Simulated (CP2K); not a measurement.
# PM6 run of C3H6FSi+ (SMILES C=C(F)[SiH+]C)

What is the energy difference between two shapes of C3H6FSi+ at PM6? 

The results are computed with CP2K 2026.2.

2 further runs of the same task are left out: 1 that didn't finish, 1 set aside as unsound or not needed.

## (1) The system as given

C3H6FSi+: 11 atoms, total charge +1, spin state singlet. SMILES: `C=C(F)[SiH+]C`. Geometry: relaxed at GFN2-xTB. This is one conformer, not always the lowest.

Bond lengths: C1–C2 1.329 Å, C2–F3 1.349 Å, C2–Si4 1.886 Å, Si4–C5 1.871 Å, C1–H6 1.075 Å, C1–H7 1.079 Å, Si4–H8 1.456 Å, C5–H9 1.092 Å, C5–H10 1.093 Å, C5–H11 1.093 Å. Some angles: C1–C2–F3 120.0°, C1–C2–Si4 129.5°, F3–C2–Si4 110.4°, C2–Si4–C5 118.5°, C2–C1–H6 121.6°, C2–C1–H7 120.8°, C2–Si4–H8 112.3°, C5–Si4–H8 129.2°, Si4–C5–H9 112.0°, Si4–C5–H10 111.5°.

## (2) Energy and gradient at PM6

File mol.inp:

```
&FORCE_EVAL
  METHOD QS
  &DFT
    CHARGE 1
    MULTIPLICITY 1
    # Quickstep
    &QS
      METHOD PM6
      EPS_DEFAULT 1.0E-10
      &SE
        &COULOMB
          CUTOFF [angstrom] 50
          RC_RANGE [angstrom] 0
        &END COULOMB
        &EXCHANGE
          CUTOFF [angstrom] 50
          RC_RANGE [angstrom] 0
        &END EXCHANGE
      &END SE
    &END QS
    # isolated system
    &POISSON
      PERIODIC NONE
      POISSON_SOLVER ANALYTIC
    &END POISSON
    &SCF
      SCF_GUESS ATOMIC
      EPS_SCF 1.0E-06
      MAX_SCF 100
      ADDED_MOS 8
      &DIAGONALIZATION
        ALGORITHM STANDARD
      &END DIAGONALIZATION
      &MIXING
        METHOD DIRECT_P_MIXING
        ALPHA 0.4
      &END MIXING
    &END SCF
    &PRINT
      &MOMENTS
        PERIODIC F
        REFERENCE COM
        MAX_MOMENT 1
      &END MOMENTS
      &MO ON
        ENERGIES T
        OCCUPATION_NUMBERS T
        NDIGITS 6
        &EACH
          QS_SCF 0
        &END EACH
        ADD_LAST NUMERIC
      &END MO
      &HIRSHFELD OFF
      &END HIRSHFELD
    &END PRINT
  &END DFT
  # structure
  &SUBSYS
    &CELL
      ABC [angstrom] 9.7 13.8 11.7
      PERIODIC NONE
    &END CELL
    &COORD
      C      0.129860     1.919590     0.439590
      C      0.189320     1.192850    -0.671990
      F      0.383000     1.795280    -1.862970
      Si     0.041010    -0.673780    -0.894540
      C     -0.235310    -1.734280     0.622230
      H     -0.023150     1.464710     1.401530
      H      0.233960     2.992660     0.403230
      H      0.165610    -1.074820    -2.288670
      H     -0.298040    -2.795930     0.373350
      H      0.577480    -1.619110     1.344390
      H     -1.163750    -1.467160     1.133850
    &END COORD
    &TOPOLOGY
      &CENTER_COORDINATES
      &END CENTER_COORDINATES
    &END TOPOLOGY
  &END SUBSYS
  # extra output
  &PRINT
    &FORCES ON
    &END FORCES
  &END PRINT
&END FORCE_EVAL

&GLOBAL
  PROJECT_NAME mol
  RUN_TYPE ENERGY_FORCE
  PRINT_LEVEL MEDIUM
&END GLOBAL
```

Launch:

```
$ OMP_NUM_THREADS=1 cp2k.psmp -i mol.inp -o mol.out
```

The program printed:

```text
CP2K| version string:                                       CP2K version 2026.2
 CP2K| Input file name                                                   mol.inp

 GLOBAL| Basis set file name                                           BASIS_SET
 GLOBAL| Potential file name                                           POTENTIAL
 GLOBAL| Coordinate file name                                      __STD_INPUT__
 GLOBAL| Method name                                                        CP2K
 GLOBAL| Project name                                                        mol
 GLOBAL| Run type                                                   ENERGY_FORCE
 GLOBAL| FFT library                                                       FFTW3
 GLOBAL| Diagonalization library                                       ScaLAPACK
 GLOBAL| Global print level                                               MEDIUM
 GLOBAL| Total number of message passing processes                             1
 GLOBAL| Number of threads for this process                                    1
 GLOBAL| CPU model name           Intel(R) Xeon(R) Platinum 8259CL CPU @ 2.50GHz

 CELL| Volume [angstrom^3]:                                          1566.162000
 CELL| Vector a [angstrom]:       9.700     0.000     0.000   |a| =     9.700000
 CELL| Vector b [angstrom]:       0.000    13.800     0.000   |b| =    13.800000
 CELL| Vector c [angstrom]:       0.000     0.000    11.700   |c| =    11.700000
 CELL| Angle (b,c), alpha [degree]:                                    90.000000
 CELL| Angle (a,c), beta  [degree]:                                    90.000000
 CELL| Angle (a,b), gamma [degree]:                                    90.000000
 CELL| Numerically orthorhombic:                                             YES
 CELL| Periodicity                                                          NONE

 GENERATE|  Preliminary Number of Bonds generated:                             0
 GENERATE|  Achieved consistency in connectivity generation.

                                   2008 - 2015

 SEMIEMPIRICAL|                             Coulomb Integral cutoff/taper values
 SEMIEMPIRICAL| Cutoff [a.u.]                                             94.486
 SEMIEMPIRICAL| Taper  [a.u.]                                             94.486
 SEMIEMPIRICAL| Range  [a.u.]                                              0.000

 SEMIEMPIRICAL|                            Exchange Integral cutoff/taper values
 SEMIEMPIRICAL| Cutoff [a.u.]                                             94.486
 SEMIEMPIRICAL| Taper  [a.u.]                                             94.486
 SEMIEMPIRICAL| Range  [a.u.]                                              0.000

 ATOMIC KIND INFORMATION

  1. Atomic kind: C                                     Number of atoms:       3

     Orbital Basis Set                                             Carbon_STO-6G

       Number of orbital shell sets:                                           2
       Number of orbital shells:                                               2
       Number of primitive Cartesian functions:                               12
       Number of Cartesian basis functions:                                    4
       Number of spherical basis functions:                                    4
       Norm type:                                                              2

     AE Potential information for                                         Carbon
       Gaussian exponent of the core charge distribution:               3.373250
       Electronic configuration (s p d ...):                       2   2   0   0

  2. Atomic kind: F                                     Number of atoms:       1

     Orbital Basis Set                                           Fluorine_STO-6G

       Number of orbital shell sets:                                           2
       Number of orbital shells:                                               2
       Number of primitive Cartesian functions:                               12
       Number of Cartesian basis functions:                                    4
       Number of spherical basis functions:                                    4
       Norm type:                                                              2

     AE Potential information for                                       Fluorine
       Gaussian exponent of the core charge distribution:               3.858025
       Electronic configuration (s p d ...):                       2   5   0   0

  3. Atomic kind: Si                                    Number of atoms:       1

     Orbital Basis Set                                            Silicon_STO-6G

       Number of orbital shell sets:                                           3
       Number of orbital shells:                                               3
       Number of primitive Cartesian functions:                               18
       Number of Cartesian basis functions:                                   10
       Number of spherical basis functions:                                    9
       Norm type:                                                              2

     AE Potential information for                                        Silicon
       Gaussian exponent of the core charge distribution:               1.623245
       Electronic configuration (s p d ...):                       2   2   0   0

  4. Atomic kind: H                                     Number of atoms:       6

     Orbital Basis Set                                           Hydrogen_STO-6G

       Number of orbital shell sets:                                           1
       Number of orbital shells:                                               1
       Number of primitive Cartesian functions:                                6
       Number of Cartesian basis functions:                                    1
       Number of spherical basis functions:                                    1
       Norm type:                                                              2

     AE Potential information for                                       Hydrogen
       Gaussian exponent of the core charge distribution:              12.500000
       Electronic configuration (s p d ...):                       1   0   0   0

 MOLECULE KIND INFORMATION

 All atoms are their own molecule, skipping detailed information

 TOTAL NUMBERS AND MAXIMUM NUMBERS

  Total number of            - Atomic kinds:                                   4
                             - Atoms:                                         11
                             - Shell sets:                                    17
                             - Shells:                                        17
                             - Primitive Cartesian functions:                102
                             - Cartesian basis functions:                     32
                             - Spherical basis functions:                     31

  Maximum angular momentum of the orbital basis functions:                     2

 MODULE QUICKSTEP: ATOMIC COORDINATES IN ANGSTROM

   Atom Kind Element         X             Y             Z       Z(eff)     Mass
      1    1 C     6      5.272995      8.721225      6.733160   4.0000  12.0107
      2    1 C     6      5.332455      7.994485      5.621580   4.0000  12.0107
      3    2 F     9      5.526135      8.596915      4.430600   7.0000  18.9984
      4    3 Si   14      5.184145      6.127855      5.399030   4.0000  28.0855
      5    1 C     6      4.907825      5.067355      6.915800   4.0000  12.0107
      6    4 H     1      5.119985      8.266345      7.695100   1.0000   1.0079
      7    4 H     1      5.377095      9.794295      6.696800   1.0000   1.0079
      8    4 H     1      5.308745      5.726815      4.004900   1.0000   1.0079
      9    4 H     1      4.845095      4.005705      6.666920   1.0000   1.0079
     10    4 H     1      5.720615      5.182525      7.637960   1.0000   1.0079
     11    4 H     1      3.979385      5.334475      7.427420   1.0000   1.0079

 SCF PARAMETERS         Density guess:                                    ATOMIC
                        --------------------------------------------------------
                        max_scf:                                             100
                        max_scf_history:                                       0
                        max_diis:                                              4
                        --------------------------------------------------------
                        eps_scf:                                        1.00E-06
                        eps_scf_history:                                0.00E+00
                        eps_diis:                                       1.00E-01
                        eps_eigval:                                     1.00E-05
                        --------------------------------------------------------
                        level_shift [a.u.]:                             0.000000
                        added MOs                                         8    0
                        --------------------------------------------------------
                        Mixing method:                           DIRECT_P_MIXING
                        --------------------------------------------------------
                        No outer SCF

 PW_GRID| Information for grid number                                          1
 PW_GRID| Cutoff [a.u.]                                                      1.0
 PW_GRID| spherical cutoff:                                                   NO
 PW_GRID|   Bounds   1             -4       4                Points:           9
 PW_GRID|   Bounds   2             -6       5                Points:          12
 PW_GRID|   Bounds   3             -4       4                Points:           9
 PW_GRID| Volume element (a.u.^3)   10.87         Volume (a.u.^3)     10568.9852
 PW_GRID| Grid span                                                    FULLSPACE

 POISSON| Solver                                                        ANALYTIC
 POISSON| Periodicity                                                       NONE

 Extrapolation method: initial_guess

 Number of electrons:                                                         28
 Number of occupied orbitals:                                                 14
 Number of molecular orbitals:                                                22

 Number of orbital functions:                                                 31
 Number of independent orbital functions:                                     31

 SCF WAVEFUNCTION OPTIMIZATION

  Step     Update method      Time    Convergence         Total energy    Change
  ------------------------------------------------------------------------------
     1 P_Mix/Diag. 0.40E+00    0.0     0.90334904       -29.1597157703 -2.92E+01
     2 P_Mix/Diag. 0.40E+00    0.0     0.56635468       -31.4629937644 -2.30E+00
     3 P_Mix/Diag. 0.40E+00    0.0     0.33815389       -33.1509756337 -1.69E+00
     4 P_Mix/Diag. 0.40E+00    0.0     0.20044062       -34.2842966992 -1.13E+00
     5 P_Mix/Diag. 0.40E+00    0.0     0.11842085       -35.0120047130 -7.28E-01
     6 P_Mix/Diag. 0.40E+00    0.0     0.09629468       -35.4680769155 -4.56E-01
     7 DIIS/Diag.  0.14E-01    0.0     0.18556352       -35.7500288771 -2.82E-01
     8 P_Mix/Diag. 0.40E+00    0.0     0.00267937       -36.1934892955 -4.43E-01
     9 DIIS/Diag.  0.37E-03    0.0     0.00335973       -36.1935009466 -1.17E-05
    10 DIIS/Diag.  0.71E-03    0.0     0.00232613       -36.1935314620 -3.05E-05
    11 DIIS/Diag.  0.10E-02    0.0     0.00118585       -36.1935212537  1.02E-05
    12 DIIS/Diag.  0.84E-03    0.0     0.00093736       -36.1935283233 -7.07E-06
    13 DIIS/Diag.  0.98E-03    0.0     0.00664017       -36.1935237586  4.56E-06
    14 DIIS/Diag.  0.37E-04    0.0     0.00006412       -36.1935404085 -1.66E-05
    15 DIIS/Diag.  0.21E-04    0.0     0.00006452       -36.1935404158 -7.38E-09
    16 DIIS/Diag.  0.59E-05    0.0     0.00002449       -36.1935404187 -2.86E-09
    17 DIIS/Diag.  0.13E-05    0.0     0.00000533       -36.1935404189 -2.34E-10
    18 DIIS/Diag.  0.26E-06    0.0     0.00000059       -36.1935404190 -2.19E-11

  *** SCF run converged in    18 steps ***

  Core-core repulsion energy [eV]:                           1891.53167893466934
  Core Hamiltonian energy [eV]:                             -1590.55076983462345
  Two-electron integral energy [eV]:                        -2571.71446113662842
  Electronic energy [eV]:                                   -2876.40800040293789

  Total energy [eV]:                                         -984.87632146826832

  Atomic reference energy [eV]:                               990.97933408973972
  Heat of formation [kcal/mol]:                               140.73882562683599

 MO| EIGENVALUES AND OCCUPATION NUMBERS
 MO|
 MO|  Index      Eigenvalue [a.u.]        Eigenvalue [eV]             Occupation
 MO|      1              -1.679175             -45.692688               2.000000
 MO|      2              -1.152108             -31.350460               2.000000
 MO|      3              -1.093909             -29.766785               2.000000
 MO|      4              -0.912072             -24.818738               2.000000
 MO|      5              -0.805961             -21.931321               2.000000
 MO|      6              -0.755812             -20.566692               2.000000
 MO|      7              -0.749817             -20.403555               2.000000
 MO|      8              -0.733156             -19.950177               2.000000
 MO|      9              -0.688405             -18.732462               2.000000
 MO|     10              -0.686260             -18.674093               2.000000
 MO|     11              -0.665632             -18.112780               2.000000
 MO|     12              -0.600854             -16.350074               2.000000
 MO|     13              -0.576675             -15.692133               2.000000
 MO|     14              -0.551720             -15.013067               2.000000
 MO|     15              -0.210214              -5.720212               0.000000
 MO|     16              -0.198515              -5.401871               0.000000
 MO|     17              -0.163132              -4.439034               0.000000
 MO|     18              -0.159256              -4.333581               0.000000
 MO|     19              -0.137010              -3.728224               0.000000
 MO|     20              -0.136026              -3.701468               0.000000
 MO|     21              -0.103204              -2.808320               0.000000
 MO|     22              -0.075742              -2.061032               0.000000
 MO| Sum:                                                              28.000000
 MO| E(Fermi):           -0.551720 a.u.        -15.013067 eV
 MO| Band gap:            0.341506 a.u.          9.292855 eV

 POPULATION ANALYSIS

  # Atom   Element   Kind        Atomic population                    Net charge
       1      C         1                 4.203075                     -0.203075
       2      C         1                 4.172358                     -0.172358
       5      C         1                 4.806687                     -0.806687
       3      F         2                 7.104520                     -0.104520
       4      Si        3                 2.828079                      1.171921
       6      H         4                 0.829560                      0.170440
       7      H         4                 0.805391                      0.194609
       8      H         4                 0.950534                      0.049466
       9      H         4                 0.766417                      0.233583
      10      H         4                 0.766717                      0.233283
      11      H         4                 0.766663                      0.233337
 # Total charge                          28.000000                      1.000000

 SE_DIPOLE| Dipole type                                             non-periodic
 SE_DIPOLE| Moment [a.u.]           0.24573433       2.00168858      -0.51988474
 SE_DIPOLE| Moment [Debye]          0.62459430       5.08778441      -1.32141507
 SE_DIPOLE| Derivative [a.u.]       0.00000000       0.00000000       0.00000000

 ENERGY| Total FORCE_EVAL ( QS ) energy [hartree]            -36.193540418967018

 FORCES| Atomic forces [hartree/bohr]
 FORCES|   Atom     x               y               z               |f|
 FORCES|      1  3.97593405E-04 -1.97887146E-03 -5.57104577E-03   5.92541675E-03
 FORCES|      2 -1.58226981E-03 -3.33169163E-02 -1.25842135E-02   3.56494449E-02
 FORCES|      3 -6.70051180E-05  3.08585425E-03  2.83253453E-03   4.18930042E-03
 FORCES|      4 -9.79444284E-04  1.51292915E-02  2.00906957E-02   2.51692436E-02
 FORCES|      5  6.32075224E-03  2.12308537E-02 -3.63411784E-02   4.25603373E-02
 FORCES|      6 -7.10051484E-04  3.07313679E-03  8.66420240E-03   9.22045260E-03
 FORCES|      7  1.81071862E-04  8.92227041E-03  5.88688312E-03   1.06908881E-02
 FORCES|      8 -8.56642579E-04 -6.07961981E-03  2.53828288E-03   6.64368072E-03
 FORCES|      9 -9.40518311E-04 -9.50331122E-03  8.64466998E-04   9.58878522E-03
 FORCES|     10  4.48559543E-03 -7.62211536E-04  7.44297024E-03   8.72349349E-03
 FORCES|     11 -6.24908135E-03  1.99523711E-04  6.17640184E-03   8.78855887E-03
 FORCES| Sum     0.00000000E+00  9.71445147E-17  8.32667268E-16
 FORCES| Total atomic force                                       8.38314879E-16

 MEMORY| Estimated peak process memory [MiB]                                 187

 -------------------------------------------------------------------------------
 ----                             MULTIGRID INFO                            ----
 -------------------------------------------------------------------------------
 total grid count     :          2352              cutoff [a.u.]            1.00

 -------------------------------------------------------------------------------
 -                                                                             -
 -                                T I M I N G                                  -
 -                                                                             -
 -------------------------------------------------------------------------------
 SUBROUTINE                       CALLS  ASD         SELF TIME        TOTAL TIME
                                MAXIMUM       AVERAGE  MAXIMUM  AVERAGE  MAXIMUM
 CP2K                                 1  1.0    0.005    0.005    0.083    0.083
 qs_forces                            1  2.0    0.000    0.000    0.071    0.071
 qs_energies                          1  3.0    0.000    0.000    0.067    0.067
 scf_env_do_scf                       1  4.0    0.000    0.000    0.064    0.064
 scf_env_do_scf_inner_loop           18  5.0    0.001    0.001    0.064    0.064
 qs_scf_new_mos                      18  6.0    0.000    0.000    0.047    0.047
 calculate_dm_sparse                 18  7.0    0.000    0.000    0.025    0.025
 cp_dbcsr_plus_fm_fm_t               18  8.0    0.000    0.000    0.025    0.025
 dbcsr_multiply_generic              18  9.0    0.001    0.001    0.018    0.018
 rebuild_ks_matrix                   19  6.8    0.000    0.000    0.015    0.015
 build_se_fock_matrix                19  7.8    0.000    0.000    0.015    0.015
 qs_ks_update_qs_env                 18  6.0    0.000    0.000    0.013    0.013
 build_fock_matrix_coulomb           19  8.8    0.004    0.004    0.010    0.010
 eigensolver_simple                  18  7.0    0.001    0.001    0.010    0.010
 make_m2s                            36 10.0    0.001    0.001    0.010    0.010
 -------------------------------------------------------------------------------

 -------------------------------------------------------------------------------
```

Wall time 1.1 s (1 thread of Intel Xeon Platinum 8259CL at 2.50GHz (Skylake/Cascade Lake), shared host); peak memory 0.18 GiB.

(Continued in part 2 of 2.)
